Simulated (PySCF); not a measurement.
# FeI₆ (-3): ligand-field states, part 2 of 3

PySCF 2.14.0. Atoms count from 0.

### 5 Ligand-field states: state-averaged CASSCF (bond length × 0.98) in water

Job settings and geometry (Å):

```
{"job": {"kind": "lf", "basis": {"metal": "x2c-TZVPall", "ligand": "x2c-SVPall"}, "nevpt": true, "solvent": "water", "reuse": true}, "charge": -3, "metal": "Fe", "open_shell": "d5"}
Fe     0.000000     0.000000     0.000000
I      0.000000     0.000000     2.650900
I      0.000000     0.000000    -2.650900
I      2.650900     0.000000     0.000000
I     -2.650900     0.000000     0.000000
I      0.000000     2.650900     0.000000
I     -0.000000    -2.650900     0.000000
```

Method: state-averaged CASSCF of the metal d shell, SC-NEVPT2 on the averaged canonical orbitals, state-interaction spin-orbit coupling.

The program printed:

```text
basis functions 264, electrons 347, active (5e, 5o)
start from the orbitals of the previous structure
stage 1: DIIS on the effective Fock matrix, level shift 0.30
cycle   1  E = -43941.0681205589  dE = -4.394e+04  max|g| = 7.440e+00
cycle   2  E = -43944.0251174460  dE = -2.957e+00  max|g| = 3.461e-01
cycle   3  E = -43943.5283247261  dE =  4.968e-01  max|g| = 7.490e-01
cycle   4  E = -43944.1213069229  dE = -5.930e-01  max|g| = 2.199e-01
cycle   5  E = -43944.1071875453  dE =  1.412e-02  max|g| = 3.268e-01
cycle   6  E = -43944.0566451657  dE =  5.054e-02  max|g| = 2.314e-01
cycle   7  E = -43944.1303479038  dE = -7.370e-02  max|g| = 1.736e-01
cycle   8  E = -43942.6374689889  dE =  1.493e+00  max|g| = 1.308e+00
cycle   9  E = -43940.5766779633  dE =  2.061e+00  max|g| = 1.891e+00
cycle  10  E = -43939.2283525741  dE =  1.348e+00  max|g| = 2.062e+00
cycle  11  E = -43938.5975599392  dE =  6.308e-01  max|g| = 2.224e+00
cycle  12  E = -43938.3024007151  dE =  2.952e-01  max|g| = 2.313e+00
cycle  13  E = -43938.0874082039  dE =  2.150e-01  max|g| = 2.394e+00
cycle  14  E = -43937.9657039926  dE =  1.217e-01  max|g| = 2.445e+00
cycle  15  E = -43938.0009490712  dE = -3.525e-02  max|g| = 2.425e+00
stage 2: quasi-Newton rotations from the point of smallest gradient
cycle  18  E = -43944.1682264737  dE = -3.788e-02  max|g| = 8.219e-02
cycle  19  E = -43944.1914529225  dE = -2.323e-02  max|g| = 4.696e-02
cycle  20  E = -43944.1951457571  dE = -3.693e-03  max|g| = 1.420e-02
cycle  21  E = -43944.1956441274  dE = -4.984e-04  max|g| = 2.904e-03
cycle  22  E = -43944.1956792503  dE = -3.512e-05  max|g| = 1.943e-03
cycle  23  E = -43944.1956865115  dE = -7.261e-06  max|g| = 5.307e-04
cycle  24  E = -43944.1956873177  dE = -8.061e-07  max|g| = 1.989e-04
cycle  25  E = -43944.1956874147  dE = -9.702e-08  max|g| = 5.386e-05
cycle  26  E = -43944.1956874255  dE = -1.078e-08  max|g| = 1.418e-05
cycle  27  E = -43944.1956874267  dE = -1.259e-09  max|g| = 1.179e-05
cycle  28  E = -43944.1956874270  dE = -2.619e-10  max|g| = 2.358e-06
converged average energy = -43944.1956874270

 mult deg   label        CASSCF/cm-1   NEVPT2/cm-1
   6   1   6A1g                0.0           0.0
   2   3   2T2g            32069.2        2039.5
   4   3   4T1g            22178.6        7329.6
   4   3   4T2g            27403.4       15550.2
   2   3   2T1g            35275.8       20633.3
   2   1   2A2g            36843.7       22312.0
   2   3   2T2g            38415.4       24681.1
   4   1   4A1g            27909.8       24917.6
   4   2   4Eg             28331.6       24998.6
   2   2   2Eg             40352.9       28978.4
   4   3   4T2g            35797.2       29000.3
   2   3   2T1g            45481.7       31415.1
   4   2   4Eg             36277.0       31625.0
   4   1   4A2g            43656.7       34715.8
   2   3   2T2g            48185.0       34973.8
   2   2   2Eg             45516.7       36632.3
   2   1   2A1g            40367.9       36779.2
   2   3   2T2g            44234.6       38260.2
   2   1   2A1g            51112.6       39541.0
   2   2   2Eg             50918.9       43087.9
   2   3   2T2g            54348.1       43141.1
   4   3   4T1g            42584.5       43727.5
   2   3   2T1g            50593.7       44093.0
   2   3   2T1g            53351.2       46452.1
   2   1   2A1g            61126.6       46824.7
   2   1   2A2g            52835.7       47337.3
   4   3   4T1g            53734.3       48477.9
   2   2   2Eg             58923.6       54020.6
   4   3   4T2g            55742.6       54700.5
   2   3   2T1g            61575.8       56720.4
   2   3   2T2g            59801.5       57546.8
   2   3   2T1g            59285.1       58880.0
   2   2   2Eg             77422.5       60507.1
   2   1   2A2g            62658.3       61511.5
   2   3   2T2g            74499.4       65818.0
   2   2   2Eg             73143.7       65914.8
   2   3   2T1g            78830.3       67657.0
   2   3   2T2g            70025.6       71633.2
   2   3   2T2g            82028.1       72517.0
   2   1   2A1g            84052.7       76963.6
   2   3   2T1g            96437.3       80026.2
   2   3   2T2g           104112.9       86791.2
   2   2   2Eg            109158.8       93025.9

spin-orbit levels / cm-1
      0.00  x2  6A1g 1.00
      0.10  x4  6A1g 1.00
   1597.89  x2  2T2g 1.00
   2261.33  x4  2T2g 1.00
   7265.33  x4  4T1g 0.99
   7288.95  x2  4T1g 0.99
   7402.89  x4  4T1g 1.00
   7496.56  x2  4T1g 1.00
  15546.36  x2  4T2g 1.00
  15551.96  x4  4T2g 1.00
  15570.92  x4  4T2g 1.00
  15576.95  x2  4T2g 1.00
  20519.13  x4  2T1g 0.99
  20859.17  x2  2T1g 1.00
  22340.57  x2  2A2g 1.00
  24570.50  x2  2T2g 0.81 4Eg 0.19
  24663.34  x4  2T2g 0.85 4Eg 0.14
  24931.19  x4  4A1g 1.00
  25016.22  x2  4Eg 1.00
  25070.51  x4  4Eg 0.86 2T2g 0.14
```

It took 2.6 min on 1 thread of Arm Neoverse V1, shared host; peak memory 0.67 GiB.

Warnings kept with the result: strongly covalent, metal-shell active space is small for this complex.

From this job:

```
             quantity     value
spin-orbit constant ζ  270 cm⁻¹
```

Powder susceptibility:

```
T (K)  χT (cm³ K/mol)  μ(eff)
    2           4.381    5.92
   20           4.382    5.92
  100           4.382    5.92
  300           4.381    5.92
```

### 6 Ligand-field states: state-averaged CASSCF (bond length × 1.02) in water

Job settings and geometry (Å):

```
{"job": {"kind": "lf", "basis": {"metal": "x2c-TZVPall", "ligand": "x2c-SVPall"}, "nevpt": true, "solvent": "water", "reuse": true}, "charge": -3, "metal": "Fe", "open_shell": "d5"}
Fe     0.000000     0.000000     0.000000
I      0.000000     0.000000     2.759100
I      0.000000     0.000000    -2.759100
I      2.759100     0.000000     0.000000
I     -2.759100     0.000000     0.000000
I      0.000000     2.759100     0.000000
I     -0.000000    -2.759100     0.000000
```

Method: state-averaged CASSCF of the metal d shell, SC-NEVPT2 on the averaged canonical orbitals, state-interaction spin-orbit coupling.

The program printed:

```text
basis functions 264, electrons 347, active (5e, 5o)
start from the orbitals of the previous structure
stage 1: DIIS on the effective Fock matrix, level shift 0.30
cycle   1  E = -43940.6314292888  dE = -4.394e+04  max|g| = 6.849e+00
cycle   2  E = -43944.0545093941  dE = -3.423e+00  max|g| = 3.579e-01
cycle   3  E = -43944.0844871212  dE = -2.998e-02  max|g| = 2.416e-01
cycle   4  E = -43944.0259223904  dE =  5.856e-02  max|g| = 1.966e-01
cycle   5  E = -43943.6929277543  dE =  3.330e-01  max|g| = 4.444e-01
cycle   6  E = -43943.9037775866  dE = -2.108e-01  max|g| = 4.511e-01
cycle   7  E = -43943.5413706898  dE =  3.624e-01  max|g| = 7.236e-01
cycle   8  E = -43943.7925851857  dE = -2.512e-01  max|g| = 5.646e-01
cycle   9  E = -43943.6699622839  dE =  1.226e-01  max|g| = 4.161e-01
cycle  10  E = -43942.6224101724  dE =  1.048e+00  max|g| = 1.030e+00
cycle  11  E = -43941.5148871322  dE =  1.108e+00  max|g| = 1.220e+00
cycle  12  E = -43942.0386684501  dE = -5.238e-01  max|g| = 1.071e+00
cycle  13  E = -43942.4674786298  dE = -4.288e-01  max|g| = 1.326e+00
cycle  14  E = -43943.3337861954  dE = -8.663e-01  max|g| = 9.785e-01
cycle  15  E = -43942.8999408976  dE =  4.338e-01  max|g| = 1.207e+00
stage 2: quasi-Newton rotations from the point of smallest gradient
cycle  17  E = -43944.1800854059  dE = -1.542e-01  max|g| = 1.215e-01
cycle  18  E = -43944.1890921840  dE = -9.007e-03  max|g| = 2.571e-01
cycle  21  E = -43944.2298828665  dE = -4.079e-02  max|g| = 5.558e-02
cycle  22  E = -43944.2333110277  dE = -3.428e-03  max|g| = 6.292e-03
cycle  23  E = -43944.2334920589  dE = -1.810e-04  max|g| = 3.836e-03
cycle  24  E = -43944.2335459222  dE = -5.386e-05  max|g| = 1.511e-03
cycle  25  E = -43944.2335506395  dE = -4.717e-06  max|g| = 5.668e-04
cycle  26  E = -43944.2335511996  dE = -5.602e-07  max|g| = 1.703e-04
cycle  27  E = -43944.2335512699  dE = -7.028e-08  max|g| = 8.461e-05
cycle  28  E = -43944.2335512833  dE = -1.338e-08  max|g| = 1.972e-05
cycle  29  E = -43944.2335512848  dE = -1.506e-09  max|g| = 4.833e-06
converged average energy = -43944.2335512848

 mult deg   label        CASSCF/cm-1   NEVPT2/cm-1
   6   1   6A1g                0.0           0.0
   2   3   2T2g            36030.6        9348.0
   4   3   4T1g            24648.1       10886.6
   4   3   4T2g            29227.1       19605.7
   2   3   2T1g            38041.6       24734.5
   4   1   4A1g            28782.5       25820.3
   4   2   4Eg             29170.8       25920.0
   2   1   2A2g            39439.1       26276.2
   2   3   2T2g            40844.0       28859.0
   4   3   4T2g            37022.4       29558.3
   4   2   4Eg             37168.5       32505.6
   2   2   2Eg             42370.7       33463.5
   2   3   2T1g            47822.9       35395.9
   4   1   4A2g            45120.8       36077.5
   2   2   2Eg             47241.0       37661.3
   2   1   2A1g            41575.5       38158.0
   2   3   2T2g            45538.4       38927.7
   2   3   2T2g            50301.6       39267.6
   2   1   2A1g            53089.4       42883.0
   4   3   4T1g            41805.0       43224.3
   2   2   2Eg             52440.9       44643.1
   2   3   2T2g            56206.5       44722.2
   2   3   2T1g            51955.9       45304.7
   2   3   2T1g            54617.8       48039.8
   4   3   4T1g            54391.4       48512.7
   2   1   2A2g            53836.3       49025.6
   2   1   2A1g            63448.3       49278.3
   4   3   4T2g            55202.3       53416.4
   2   2   2Eg             59481.6       55598.6
   2   3   2T1g            62159.4       57191.4
   2   3   2T2g            59963.1       57256.4
   2   3   2T1g            58862.3       57883.5
   2   1   2A2g            62325.8       59909.1
   2   2   2Eg             79770.7       63791.2
   2   2   2Eg             73796.9       65296.8
   2   3   2T2g            75341.0       66272.7
   2   3   2T1g            80338.8       68878.3
   2   3   2T2g            68273.2       70573.1
   2   3   2T2g            82571.9       72327.2
   2   1   2A1g            84293.4       76365.7
   2   3   2T1g            98333.4       81403.8
   2   3   2T2g           105540.5       86782.4
   2   2   2Eg            110455.8       93599.5

spin-orbit levels / cm-1
      0.00  x6  6A1g 1.00
   8874.22  x2  2T2g 0.96 4T1g 0.04
   9515.55  x4  2T2g 0.96 4T1g 0.04
  10851.46  x4  4T1g 0.97
  10896.87  x2  4T1g 0.96 2T2g 0.04
  10962.03  x4  4T1g 0.99
  11036.28  x2  4T1g 1.00
  19588.55  x2  4T2g 1.00
  19605.84  x4  4T2g 1.00
  19621.14  x2  4T2g 1.00
  19626.26  x4  4T2g 1.00
  24584.33  x4  2T1g 0.96
  24917.24  x2  2T1g 0.96 4Eg 0.04
  25849.64  x4  4A1g 0.92 4Eg 0.06
  25911.66  x2  4Eg 0.99
  25940.77  x4  4Eg 0.92 4A1g 0.05
  25964.48  x2  4Eg 0.96 2T1g 0.04
  26299.66  x2  2A2g 1.00
  28872.83  x4  2T2g 0.98
```

Wall time 2.7 min (1 thread of Arm Neoverse V1, shared host); peak memory 0.69 GiB.

Key values:

```
             quantity     value
spin-orbit constant ζ  293 cm⁻¹
```

Powder susceptibility:

```
T (K)  χT (cm³ K/mol)  μ(eff)
    2           4.384    5.92
   20           4.384    5.92
  100           4.384    5.92
  300           4.384    5.92
```

### 7 Ligand-field states: state-averaged CASSCF (bond length × 1.05) in water

Job settings and geometry (Å):

```
{"job": {"kind": "lf", "basis": {"metal": "x2c-TZVPall", "ligand": "x2c-SVPall"}, "nevpt": true, "solvent": "water", "reuse": true}, "charge": -3, "metal": "Fe", "open_shell": "d5"}
Fe     0.000000     0.000000     0.000000
I      0.000000     0.000000     2.840300
I      0.000000     0.000000    -2.840300
I      2.840300     0.000000     0.000000
I     -2.840300     0.000000     0.000000
I      0.000000     2.840300     0.000000
I     -0.000000    -2.840300     0.000000
```

Level: state-averaged CASSCF of the metal d shell, SC-NEVPT2 on the averaged canonical orbitals, state-interaction spin-orbit coupling.

The program printed:

```text
basis functions 264, electrons 347, active (5e, 5o)
start from the orbitals of the previous structure
stage 1: DIIS on the effective Fock matrix, level shift 0.30
cycle   1  E = -43942.7332743167  dE = -4.394e+04  max|g| = 5.589e+00
cycle   2  E = -43944.1780822119  dE = -1.445e+00  max|g| = 2.741e-01
cycle   3  E = -43944.0633935256  dE =  1.147e-01  max|g| = 3.972e-01
cycle   4  E = -43944.0480730385  dE =  1.532e-02  max|g| = 4.227e-01
cycle   5  E = -43944.2246284926  dE = -1.766e-01  max|g| = 1.002e-01
cycle   6  E = -43944.0693495832  dE =  1.553e-01  max|g| = 2.000e-01
cycle   7  E = -43943.7466971078  dE =  3.227e-01  max|g| = 5.064e-01
cycle   8  E = -43943.3540423401  dE =  3.927e-01  max|g| = 7.222e-01
cycle   9  E = -43942.9026742343  dE =  4.514e-01  max|g| = 8.449e-01
cycle  10  E = -43942.0519241968  dE =  8.508e-01  max|g| = 1.242e+00
cycle  11  E = -43941.1509682346  dE =  9.010e-01  max|g| = 1.681e+00
cycle  12  E = -43940.6461563644  dE =  5.048e-01  max|g| = 1.729e+00
cycle  13  E = -43940.1333517951  dE =  5.128e-01  max|g| = 1.893e+00
cycle  14  E = -43940.0715456926  dE =  6.181e-02  max|g| = 1.888e+00
cycle  15  E = -43939.7111149354  dE =  3.604e-01  max|g| = 1.984e+00
stage 2: quasi-Newton rotations from the point of smallest gradient
cycle  17  E = -43944.2410764232  dE = -1.645e-02  max|g| = 3.844e-02
cycle  18  E = -43944.2425317260  dE = -1.455e-03  max|g| = 4.401e-02
cycle  19  E = -43944.2458031956  dE = -3.271e-03  max|g| = 7.412e-03
cycle  20  E = -43944.2459995017  dE = -1.963e-04  max|g| = 4.731e-03
cycle  21  E = -43944.2460426434  dE = -4.314e-05  max|g| = 8.438e-04
cycle  22  E = -43944.2460447060  dE = -2.063e-06  max|g| = 1.498e-04
cycle  23  E = -43944.2460449339  dE = -2.279e-07  max|g| = 9.318e-05
cycle  24  E = -43944.2460449434  dE = -9.517e-09  max|g| = 2.041e-05
cycle  25  E = -43944.2460449447  dE = -1.288e-09  max|g| = 4.444e-06
converged average energy = -43944.2460449447

 mult deg   label        CASSCF/cm-1   NEVPT2/cm-1
   6   1   6A1g                0.0           0.0
   4   3   4T1g            26059.3       12865.9
   2   3   2T2g            38288.5       13604.5
   4   3   4T2g            30155.2       21730.7
   4   1   4A1g            29257.6       26305.1
   4   2   4Eg             29624.6       26406.0
   2   3   2T1g            39585.1       27040.1
   2   1   2A2g            40895.8       28516.4
   4   3   4T2g            37771.1       29998.1
   2   3   2T2g            42165.3       31290.0
   4   2   4Eg             37664.1       32991.3
   2   2   2Eg             43398.4       35789.4
   4   1   4A2g            45908.9       36738.2
   2   3   2T1g            49067.4       37643.3
   2   2   2Eg             48277.8       38368.5
   2   1   2A1g            42232.1       38892.0
   2   3   2T2g            46326.1       38903.4
   2   3   2T2g            51377.7       41384.2
   4   3   4T1g            41304.6       42747.0
   2   1   2A1g            54133.3       44573.6
   2   2   2Eg             53300.2       45450.5
   2   3   2T1g            52740.1       45929.3
   2   3   2T2g            57198.2       46283.6
   4   3   4T1g            54816.9       48694.6
   2   3   2T1g            55277.8       48951.6
   2   1   2A2g            54301.2       49898.6
   2   1   2A1g            64751.8       50783.4
   4   3   4T2g            54942.3       52599.4
   2   2   2Eg             59684.2       56259.5
   2   3   2T2g            60134.5       56498.6
   2   3   2T1g            58661.3       57087.8
   2   3   2T1g            62473.7       57383.2
   2   1   2A2g            62242.9       58985.8
   2   2   2Eg             74261.8       65087.8
   2   2   2Eg             81048.2       65550.8
   2   3   2T2g            75811.2       66469.0
   2   3   2T1g            81193.0       69508.1
   2   3   2T2g            67168.3       69669.2
   2   3   2T2g            82964.6       72144.3
   2   1   2A1g            84480.6       75943.0
   2   3   2T1g            99425.1       82154.6
   2   3   2T2g           106467.9       86932.7
   2   2   2Eg            111251.6       93926.0

spin-orbit levels / cm-1
      0.00  x6  6A1g 1.00
  12583.95  x2  4T1g 0.74 2T2g 0.26
  12745.50  x4  4T1g 0.95 2T2g 0.05
  12910.98  x4  4T1g 0.99
  13005.10  x2  4T1g 1.00
  13445.71  x2  2T2g 0.74 4T1g 0.26
  13871.88  x4  2T2g 0.94 4T1g 0.06
  21693.86  x2  4T2g 1.00
  21722.00  x4  4T2g 1.00
  21755.41  x2  4T2g 1.00
  21760.13  x4  4T2g 1.00
  26236.85  x4  4A1g 0.81 2T1g 0.10 4Eg 0.08
  26364.20  x2  4Eg 0.95 2T1g 0.05
  26386.58  x4  4Eg 0.86 4A1g 0.12
  26402.55  x2  4Eg 1.00
  27029.26  x4  2T1g 0.88 4A1g 0.07 4Eg 0.05
  27297.60  x2  2T1g 0.95 4Eg 0.05
  28533.00  x2  2A2g 0.99
  29859.61  x4  4T2g 1.00
```

Run time: 2.4 min. Hardware: 1 thread of Arm Neoverse V1, shared host; peak memory 0.68 GiB.

Key values:

```
             quantity     value
spin-orbit constant ζ  307 cm⁻¹
```

Powder susceptibility:

```
T (K)  χT (cm³ K/mol)  μ(eff)
    2           4.385    5.92
   20           4.385    5.92
  100           4.385    5.92
  300           4.385    5.92
```

[end of part 2 of 3]
